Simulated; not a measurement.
**EuAl4 (I4/mmm): which magnetic order lies lowest**

An exercise on one series of results from a longer session: the logs are not shown, and one member is left open.

Method: DFT PBE+U (U_eff = 6 eV on Eu 4f), scalar-relativistic, plane waves, PAW.

## The starting structure

Symmetry: I4/mmm, No. 139, tetragonal system. Conventional cell: a = 4.392 Å, b = 4.392 Å, c = 11.295 Å, α = 90.00°, β = 90.00°, γ = 90.00°. Eu (site symmetry 4/mmm) has 16 Al at 3.37 to 3.58 Å as nearest neighbours. Al (site symmetry -4m2) has 4 Al at 2.67 Å as nearest neighbours. Al (site symmetry 4mm) is surrounded by 5 Al at 2.60 to 2.67 Å.

As a file:

```
Eu Al
1.0
    -2.19590    2.19590    5.64754
     2.19590   -2.19590    5.64754
     2.19590    2.19590   -5.64754
Eu Al
1 4
Direct
  0.00000 0.00000 0.00000
  0.75000 0.25000 0.50000
  0.25000 0.75000 0.50000
  0.61490 0.61490 0.00000
  0.38510 0.38510 0.00000
```

An earlier run at PBE+U (U_eff = 6 eV on Eu 4f) left this cell at 21.786 Å³/atom and 0.00 GPa (6×6×6 mesh).

The first run:

input.yaml

```yaml
crystal:
  lattice:
    - [4.3918011558, 0.0, 0.0]
    - [0.0, 4.3918011558, 0.0]
    - [0.0, 0.0, 11.295074981]
  atoms:
    - { symbol: Eu, position: [0.0, 0.0, 0.0], spin: 7.0 }
    - { symbol: Al, position: [0.0, 0.5, 0.25] }
    - { symbol: Al, position: [0.5, 0.0, 0.25] }
    - { symbol: Al, position: [0.0, 0.0, 0.6148967188] }
    - { symbol: Al, position: [0.0, 0.0, 0.3851032812] }
    - { symbol: Eu, position: [0.5, 0.5, 0.5], spin: 7.0 }
    - { symbol: Al, position: [0.5, 1.0, 0.75] }
    - { symbol: Al, position: [1.0, 0.5, 0.75] }
    - { symbol: Al, position: [0.5, 0.5, 1.1148967188] }
    - { symbol: Al, position: [0.5, 0.5, 0.8851032812] }
basis:
  ecutwfc: 300
  ecutrho_ratio: 4
kpoints:
  mp_grid: { grid: [3, 3, 2] }
hamiltonian:
  xc: pbe
  hubbard: { sites: [{ species: Eu, l: f, u_eff: 6.0 }] }
scf:
  occupations: { method: gaussian, width: 0.05 }
output:
  forces: true
  stress: true
  eigenvalues: true
  populations: true
  hubbard: { sites: [{ species: Eu, l: f }] }
magnetization:
  spin_polarized: true
```

Command:

```
$ dft run input.yaml --threads 4 --pin off --max-ram 10240MiB --backend cpu --events-out ev --progress --plain --runs-dir out
```

Steps of the session up to this table: Coarse mesh, to find the state of the open shells; Ferromagnetic, larger cell; Antiferromagnetic, propagation vector (1, 1, 1); Antiferromagnetic, propagation vector (1/2, 1/2, 0); Antiferromagnetic, propagation vector (1/2, 0, 1/2).

One of the session's tables, all rows but one given; the rest of the session is left out.

| order | above the lowest (meV/atom) |
| --- | --- |
| ferromagnetic | 0.6 |
| antiferromagnetic, propagation vector (1, 1, 1) | 0.9 |
| antiferromagnetic, propagation vector (1/2, 1/2, 0) | 0.0 |
| antiferromagnetic, propagation vector (1/2, 0, 1/2) | ? |

**Question.** Estimate the row for antiferromagnetic, propagation vector (1/2, 0, 1/2).

**Answer.** above the lowest (meV/atom): 1.7. In the column «above the lowest (meV/atom)» it is the highest.

The first row is the run of the earlier session that started with parallel moments (-2183.4788 eV/atom). A larger cell is measured against the parallel state in that same cell where that was run, so that mesh errors cancel.

The work goes on in this order: antiferromagnetic, propagation vector (1/2, 1/2, 0), the lowest.

To keep in mind: These runs use low settings on purpose, so the order of the states isn't a property of the material. Only these orders were tried, at zero temperature; the one found in experiment may not be among them. Warnings in the runs' records: filled band counts differ across k points, cutoff below recommended, stability check not made.

Cost: 10 of the runs behind this (inputs of 5 to 10 atoms) took 4.7 to 36 s of wall time each (median 9.5 s), on 4 threads of Arm Neoverse V1. The hosts were shared, and the program was a development build.
